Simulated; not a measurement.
# Monolayer W2CF2 (M2XT2-hcp type, a generated structure): simulated STM

Aim: relax monolayer W2CF2 (M2XT2-hcp type, a generated structure), then simulate its STM images at several biases.

Program: an electronic-structure code. Level of theory: DFT PBE+D3(BJ), scalar-relativistic, plane waves, PAW. These are calculated values, not measurements.

## Step 1: The starting structure

The structure is trigonal, space group P-3m1 (No. 164). The conventional cell has a = 3.150 Å, b = 3.150 Å, c = 24.478 Å, α = 90.00°, β = 90.00°, γ = 120.00°. Around W (site symmetry 3m) lie 3 F at 2.06 Å and 3 C at 2.22 Å. C (site symmetry -3m) is surrounded by 6 W at 2.22 Å and 2 F at 2.24 Å. Around F (site symmetry 3m) lie 3 W at 2.06 Å.

As a file:

```cif
data_structure
_symmetry_space_group_name_H-M 'P-3m1'
_symmetry_Int_Tables_number 164
_cell_length_a 3.1496
_cell_length_b 3.1496
_cell_length_c 24.4777
_cell_angle_alpha 90.000
_cell_angle_beta 90.000
_cell_angle_gamma 120.000
_cell_volume 210.28
loop_
_atom_site_label
_atom_site_type_symbol
_atom_site_symmetry_multiplicity
_atom_site_Wyckoff_symbol
_atom_site_fract_x
_atom_site_fract_y
_atom_site_fract_z
_atom_site_occupancy
W1 W 2 d 0.33333 0.66667 0.55188 1
C1 C 1 b 0.00000 0.00000 0.50000 1
F1 F 2 c 0.00000 0.00000 0.59147 1
```

Free-standing sheet.

## Step 2: Relaxing the sheet and its cell in the plane

The input, input.yaml:

```yaml
crystal:
  lattice:
    - [3.14956, 0.0, 0.0]
    - [-1.57478, 2.72759897, 0.0]
    - [0.0, 0.0, 24.477739702]
  atoms:
    - { symbol: W, position: [0.33333333, 0.66666667, 0.551884644] }
    - { symbol: W, position: [0.66666667, 0.33333333, 0.448115356] }
    - { symbol: C, position: [0.0, 0.0, 0.5] }
    - { symbol: F, position: [0.0, 0.0, 0.591465547] }
    - { symbol: F, position: [0.0, 0.0, 0.408534453] }
basis:
  ecutwfc: 600.0
  fft_grid_basis: typed
kpoints:
  mp_grid: { grid: [12, 12, 1] }
hamiltonian:
  xc: pbe
  dispersion: d3bj
  pseudopotentials: { kind: paw }
scf:
  occupations: { method: gaussian, width: 0.05 }
output:
  forces: true
  eigenvalues: true
  stress: true
efield:
  axis: 3
  dipole_correction: true
  ramp_width: 0.04
relax:
  adjacent_minimum: "off"
  f_tol: 0.02
  max_steps: 60
  cell: { fix: [c, alpha, beta], stress_tol: 0.05 }
```

Started as:

```bash
$ dft run input.yaml --threads 1 --pin off --max-ram 2211MiB --backend cpu --events-out ev --progress --plain --runs-dir out
```

What it wrote:

```text
Warning: RAYON_NUM_THREADS=1 ignored (pool sized by the plan → 1); use --threads N
Engine: dft, aarch64-unknown-linux-gnu
Pseudopotentials: kind: paw
Pseudopotential: W, paw, valence charge 14, recommended cutoff 420 eV (normal), W.paw
Pseudopotential: C, paw, valence charge 4, recommended cutoff 420 eV (normal), C.paw
Pseudopotential: F, paw, valence charge 7, recommended cutoff 420 eV (normal), F.paw
Functional definition: PBE
  parameter kappa = 0.804
  parameter beta = 0.06672455060314922
  exchange = pbe_x(kappa = kappa, mu = beta*pi^2/3)
  correlation = pbe_c(beta = beta)
Crystal: 5 atoms, lattice volume = 210.282 Å³
Basis set: ecut = 600 eV, 7045 PW (Γ), exchange–correlation on 54×54×400 points (8 copies of the dense FFT grid, shifted against one another)
Bands: 28, of which v1, the nominal top of the filled ones, is band 23 counted from 1 (22 counted from 0)
Symmetry: 6 space group operations
k-points: 19 of 144 (time reversal used)
Non-local potential: W, projectors of the file, l = 0: 3, l = 1: 2, l = 2: 2, l = 3: 1
Non-local potential: C, projectors of the file, l = 0: 2, l = 1: 2, l = 2: 1
Non-local potential: F, projectors of the file, l = 0: 2, l = 1: 2, l = 2: 1
PAW form: soft (Blöchl's): semilocal exchange-correlation on the pseudo side does not see the compensation charge
PAW one-centre angular grid: W, 590 points (default); XC on 64 Gauss nodes
PAW one-centre angular grid: C, 110 points (default); XC on 64 Gauss nodes
PAW one-centre angular grid: F, 110 points (default); XC on 64 Gauss nodes
Initial density: superposition of atomic densities (neutral atoms: chi_scale 0, normalization atom), corrected by the library's trained network
Initial wavefunctions: pseudopotential atomic-orbital guess
Functional: x = pbe(κ = 0.804, μ = 0.2195149727645171), c = pbe(β = 0.06672455060314922)
SCF iter   1: F=—  HF=-22632.769276 eV  |F-HF|=—  |Δ(HF+E_count)|=         —  Δρ=9.69e-3  dr2=1.78e-1  ethr=1.77e-3  p=-0.000 e·Å  D=-2.14e-14 V/Å  ΔV_dip=0.00 eV  dr2_dipole=4.34e-7  V_vac-E_F(+/−)=3.21/3.21 eV  ⟨swp⟩=8.0  Hψ=2862  notcnv=0
efield: sawtooth ramp at fractional position 0.9800 (placed from the atoms, in the widest stretch of the axis that holds none; the zero of the levels goes with the place), width 0.0400; the density the first Hamiltonian is built on has a dipole p = -0.000 e·Å; the dipole correction subtracts the counter field D = -2.14e-14 V/Å, which shifts the + side's vacuum level by +0.00 eV against the − side's; the planar-averaged density in the ramp window peaks in size at 9.4e-6 e/Å³
preconditioner: auto → LDOS  [metal: Δε(μ)=0.030 eV  Ē_g=8.590 eV  σ=0.050 eV  W_gap=0.33  n_scr=16 (ndim 8)  ℏωp=13.1 eV  f_vac=0.706  D(μ)=3.58/eV (n_scr^D=12)  β→1.0]
SCF iter   2: F=—  HF=-22632.748869 eV  |F-HF|=—  |Δ(HF+E_count)|=   2.04e-2  Δρ=5.01e-3  dr2=5.42e-2  ethr=3.87e-4  p=-0.000 e·Å  D=-4.51e-5 V/Å  ΔV_dip=0.00 eV  dr2_dipole=4.65e-7  V_vac-E_F(+/−)=2.90/2.90 eV  ⟨swp⟩=2.7  Hψ=1047  notcnv=0  defer=8
SCF iter   3: F=—  HF=-22632.738364 eV  |F-HF|=—  |Δ(HF+E_count)|=   1.05e-2  Δρ=1.08e-3  dr2=4.29e-3  ethr=1.18e-4  p=-0.000 e·Å  D=-2.16e-5 V/Å  ΔV_dip=0.00 eV  dr2_dipole=6.45e-8  V_vac-E_F(+/−)=2.91/2.91 eV  ⟨swp⟩=2.2  Hψ=861  notcnv=0  defer=8
SCF iter   4: F=—  HF=-22632.737924 eV  |F-HF|=—  |Δ(HF+E_count)|=   4.40e-4  Δρ=3.86e-4  dr2=3.07e-4  ethr=9.32e-6  p=-0.000 e·Å  D=-1.15e-5 V/Å  ΔV_dip=0.00 eV  dr2_dipole=4.76e-10  V_vac-E_F(+/−)=2.85/2.85 eV  ⟨swp⟩=2.8  Hψ=815  notcnv=0  defer=8
SCF iter   5: F=—  HF=-22632.737898 eV  |F-HF|=—  |Δ(HF+E_count)|=   2.55e-5  Δρ=7.83e-5  dr2=4.53e-5  ethr=6.67e-7  p=-0.000 e·Å  D=-2.42e-6 V/Å  ΔV_dip=0.00 eV  dr2_dipole=2.46e-11  V_vac-E_F(+/−)=2.84/2.84 eV  ⟨swp⟩=2.1  Hψ=785  notcnv=0  defer=8
SCF iter   6: F=—  HF=-22632.737829 eV  |F-HF|=—  |Δ(HF+E_count)|=   6.93e-5  Δρ=2.48e-5  dr2=9.75e-7  ethr=9.85e-8  p=-0.000 e·Å  D=-3.34e-7 V/Å  ΔV_dip=0.00 eV  dr2_dipole=7.05e-11  V_vac-E_F(+/−)=2.83/2.83 eV  ⟨swp⟩=2.9  Hψ=972  notcnv=0  defer=8
iter 7 did not close the SCF: its close was put off until two iterations running show no level that it waits for move by more than its bar (scf_convergence_deferred on its scf_iter line)
SCF iter   7: F=-22632.737830 eV  HF=-22632.737830 eV  |F-HF|=5.71e-8  |Δ(HF+E_count)|=   6.88e-7  Δρ=5.07e-6  dr2=5.40e-8  ethr=2.17e-10  p=-0.000 e·Å  D=-1.58e-7 V/Å  ΔV_dip=0.00 eV  dr2_dipole=5.95e-12  V_vac-E_F(+/−)=2.84/2.84 eV  ⟨swp⟩=12.5  Hψ=3290  notcnv=0
iter 8 did not close the SCF: its close was put off until two iterations running show no level that it waits for move by more than its bar (scf_convergence_deferred on its scf_iter line)
SCF iter   8: F=-22632.737830 eV  HF=-22632.737830 eV  |F-HF|=1.27e-8  |Δ(HF+E_count)|=   6.91e-8  Δρ=1.09e-6  dr2=1.54e-9  ethr=1.17e-10  p=-0.000 e·Å  D=-2.66e-8 V/Å  ΔV_dip=0.00 eV  dr2_dipole=6.95e-15  V_vac-E_F(+/−)=2.84/2.84 eV  ⟨swp⟩=3.4  Hψ=2154  notcnv=0
SCF iter   9: F=-22632.737830 eV  HF=-22632.737830 eV  |F-HF|=6.04e-10  |Δ(HF+E_count)|=   1.25e-8  Δρ=2.50e-7  dr2=1.13e-10  ethr=3.34e-12  p=-0.000 e·Å  D=-3.21e-8 V/Å  ΔV_dip=0.00 eV  dr2_dipole=4.62e-14  V_vac-E_F(+/−)=2.84/2.84 eV  ⟨swp⟩=1.9  Hψ=1582  notcnv=0
SCF 1 converged in 9 iterations: F = -22632.737830 eV  dr2 = 1.13e-10
relax step   1: F+E_penalty+E_count = -22632.73782968 eV  Δ(F+E_penalty+E_count) = +0.000e0 eV  max|allowed force component| = 6.112e0 eV/Å  Δτ_max = 0.0000 Å  P = +2.888 GPa  Ω = 210.282 Å³  fix = [c, alpha, beta]  reactions: c +11.702 GPa  (9 SCF iters, dr2 threshold 1.00e-7 eV, accepted)
[... from here on, the SCF cycles and remarks between the steps are left out ...]
relax step   2: F+E_penalty+E_count = -22635.28192195 eV  Δ(F+E_penalty+E_count) = -2.544e0 eV  max|allowed force component| = 3.656e0 eV/Å  Δτ_max = 0.1944 Å  P = +0.032 GPa  Ω = 204.494 Å³  energy of the carried Pulay correction = +2.994e-4 eV  fix = [c, alpha, beta]  reactions: c +7.171 GPa  (7 SCF iters, dr2 threshold 5.00e-7 eV, accepted)
relax step   3: F+E_penalty+E_count = -22635.69866497 eV  Δ(F+E_penalty+E_count) = -4.167e-1 eV  max|allowed force component| = 5.884e0 eV/Å  Δτ_max = 0.2000 Å  P = +6.520 GPa  Ω = 192.968 Å³  energy of the carried Pulay correction = +9.213e-4 eV  fix = [c, alpha, beta]  reactions: c +9.914 GPa  (8 SCF iters, dr2 threshold 5.00e-7 eV, accepted)
relax step   4: F+E_penalty+E_count = -22636.66241147 eV  Δ(F+E_penalty+E_count) = -9.637e-1 eV  max|allowed force component| = 4.578e-1 eV/Å  Δτ_max = 0.1969 Å  P = -0.077 GPa  Ω = 188.525 Å³  energy of the carried Pulay correction = +1.171e-3 eV  fix = [c, alpha, beta]  reactions: c +1.274 GPa  (10 SCF iters, dr2 threshold 5.00e-7 eV, accepted)
relax step   5: F+E_penalty+E_count = -22636.68832888 eV  Δ(F+E_penalty+E_count) = -2.592e-2 eV  max|allowed force component| = 1.073e-1 eV/Å  Δτ_max = 0.0443 Å  P = +0.307 GPa  Ω = 185.238 Å³  energy of the carried Pulay correction = +1.359e-3 eV  fix = [c, alpha, beta]  reactions: c +0.387 GPa  (7 SCF iters, dr2 threshold 5.00e-7 eV, accepted)
relax step   6: F+E_penalty+E_count = -22636.68940622 eV  Δ(F+E_penalty+E_count) = -1.077e-3 eV  max|allowed force component| = 2.195e-2 eV/Å  Δτ_max = 0.0057 Å  P = +0.109 GPa  Ω = 185.512 Å³  energy of the carried Pulay correction = +1.343e-3 eV  fix = [c, alpha, beta]  reactions: c +0.132 GPa  (5 SCF iters, dr2 threshold 5.00e-7 eV, accepted)
relax step   7: F+E_penalty+E_count = -22636.68949097 eV  Δ(F+E_penalty+E_count) = -8.475e-5 eV  max|allowed force component| = 9.091e-3 eV/Å  Δτ_max = 0.0027 Å  P = -0.015 GPa  Ω = 185.623 Å³  energy of the carried Pulay correction = +1.337e-3 eV  fix = [c, alpha, beta]  reactions: c -0.023 GPa  (6 SCF iters, dr2 threshold 3.01e-8 eV, accepted)
relax step   8: F+E_penalty+E_count = -22636.68878941 eV  Δ(F+E_penalty+E_count) = +7.016e-4 eV  max|allowed force component| = 9.217e-3 eV/Å  Δτ_max = 0.0000 Å  P = -0.020 GPa  Ω = 185.623 Å³  fix = [c, alpha, beta]  reactions: c -0.026 GPa  stress off target by 1.65e-2 GPa on what of the cell is left free  SCF on the basis re-selected at this cell (its energy is not comparable with the rows above)  (7 SCF iters)
basis re-selected at this cell: Δ(F+E_penalty+E_count) = +7.016e-4 eV, ΔP = -0.005 GPa vs the last step (what re-selecting the basis moved, of the pressure what is left beyond the Pulay correction that the steps carried, after the strain that the cell walked since its last selection, with what the two solves' SCF thresholds leave and, on support functions, any second-order correction that the steps lacked; it is no measure of the basis error at this ecutwfc). The dense FFT grid was sized anew with the basis: this SCF ran on 24×24×200 points, the steps before it on 27×27×200, so part of this shift can come from that change (see relax.cell in the input reference). This SCF's stress stands 1.65e-2 GPa from its target on what of the cell is left free (relax.cell.stress_tol is 5.00e-2 GPa) and its largest allowed force component is 9.22e-3 eV/Å (relax.f_tol is 2.00e-2 eV/Å): within both
SCF converged after 7 iterations
Free energy (F): -22636.688789 eV
Harris-Foulkes:  -22636.688789 eV  (|F-HF|=5.09e-11)
Internal energy: -22636.683624 eV  (E = F + TS)
E sigma→0 (E₀):  -22636.686207 eV
Entropy (-TS):   -0.005165 eV (-1.033 meV/atom)
Fermi energy:    1.160763 eV
Dipole field:    D = -0.000000 V/Å  (p = -0.000000 e·Å, saw-weighted, corrected)
Work function:   Φ+ = 5.4437 eV   Φ− = 5.4437 eV
Levels:          The Fermi level and band energies are counted from a zero that moves with the ramp; work functions are not
--- Per-component energies (eV) ---
  E_band       = -979.667025
  E_kinetic    = 1406.779469
  E_local      = -58622.432647  (includes V_loc(G=0)·N_el)
  E_nonlocal   = 175.697071
  E_hartree    = 28595.418462
  E_xc         = -741.684280
  E_vxc        = -741.990738  (∫ρ·V_xc dr)
  E_paw        = -17624.919113  (= ΣΔE_a)
  E_vpaw       = -388.557890  (= ΣTr[D̂ρ^β])
  E_aug_tail   = 0.000806  (compensation charges beyond the density's cutoff)
  E_efield     = 0.000000  (sawtooth field / dipole correction)
  E_vefield    = -0.000000  (∫n·V_field dr)
  E_ewald      = 24175.602431
  E_disp       = -1.145823  (pairwise vdW)
  E_smearing   = -0.005165  (= −TS)
  E_closure    = 0.000000  (closes the sum)
  Σ components = -22636.688789   (vs F -22636.688789, Δ=0.00e0)
--- Forces (eV/Å), atoms counted from 1 ---
  atom   1  W      0.00000000     0.00000000    -0.00921630
  atom   2  W      0.00000000    -0.00000000     0.00921655
  atom   3  C      0.00000000    -0.00000000    -0.00000039
  atom   4  F      0.00000000     0.00000000    -0.00059379
  atom   5  F      0.00000000     0.00000000     0.00059401
  max |Σ_I F_I| component: 9.00e-8 eV/Å
--- Stress (GPa, compression-positive) ---
       -0.016534       0.000000       0.000000
        0.000000      -0.016534      -0.000000
       -0.000000      -0.000000      -0.025785
  P = ⅓ Tr σ = -0.0196 GPa (-0.196 kbar)
--- Band table (eV; the first three rows and the last of 19) ---
  k-point 0: bands = ["-74.0118", "-73.9779", "-38.7399", "-38.2750", "-37.9318", "-37.9318", "-37.8851", "-37.8851", "-23.9935", "-23.9694", "-13.3970", "-8.4602", "-5.7573", "-4.9947", "-4.9947", "-4.9137", "-4.9137", "-4.4289", "-4.1583", "-4.1583", "-1.6521", "-0.3032", "-0.3032", "1.0451", "1.0451", "2.3529", "2.5255", "2.5255"]
[... 3 lines left out ...]
--- Relaxed structure (7 steps of the walk, 7 accepted, 1 SCFs on fresh bases) ---
  F+E_penalty+E_count = -22636.68878941 eV   max|allowed force component| = 9.217e-3 eV/Å   (the final SCF, on the basis selected at the relaxed cell)
  cell:  # Å, volume = 185.6233 Å³
    - [2.9591383534090867, 2.176115048920656e-33, -4.574938334382176e-127]
    - [-1.4795691767045434, 2.5626889873651235, -1.1473909179372692e-126]
    - [-3.5555490200843015e-126, -1.2349595404856348e-125, 24.477739702]
  atoms:
    - { symbol: W, position: [0.33333333333333337, 0.6666666666666667, 0.5497332051921705] }
    - { symbol: W, position: [0.6666666666666665, 0.33333333333333337, 0.45026679474895226] }
    - { symbol: C, position: [-6.786870895028697e-30, -1.357351349980542e-29, 0.5000000009580643] }
    - { symbol: F, position: [9.252964893147811e-31, 1.8504543738337217e-30, 0.6128825407759717] }
    - { symbol: F, position: [9.260370387397771e-31, 1.851772408218019e-30, 0.38711745832484146] }
```

It took 5.1 min on 1 thread of Arm Neoverse N1, shared host; peak memory 0.56 GiB.

Step by step:

```csv
step,energy from step 1 (eV/cell),largest force component (eV/Å)
1,0.0000,6.1123
2,-2.5441,3.6559
3,-2.9608,5.8836
4,-3.9246,0.4578
5,-3.9505,0.1073
6,-3.9516,0.0220
7,-3.9517,0.0091
8,-3.9510,0.0092
```

Step 1 is the start. Step 8 repeats the geometry before it on a plane-wave basis chosen anew for that cell, so its energy need not be comparable with the rows above.

|  | before | after | change |
| --- | --- | --- | --- |
| a (Å) | 3.150 | 2.959 | -6.0 % |
| b (Å) | 3.150 | 2.959 | -6.0 % |
| γ (°) | 120.00 | 120.00 | -0.0 % |
| thickness between outer atoms (Å) | 4.478 | 5.526 | +23.4 % |

A dipole layer in the vacuum cancels the field that periodic copies would set up if the slab's two faces differ.

This gives work function 5.44 eV.

## Step 3: The cell for the images

Clean surface before relaxation. Its planes from the bottom up:

| plane | atoms per cell | height over the lowest (Å) |
| --- | --- | --- |
| 1 | F | 0.00 |
| 2 | W | 1.55 |
| 3 | C | 2.76 |
| 4 | W | 3.98 |
| 5 | F | 5.53 |

(Continued in part 2 of 3.)
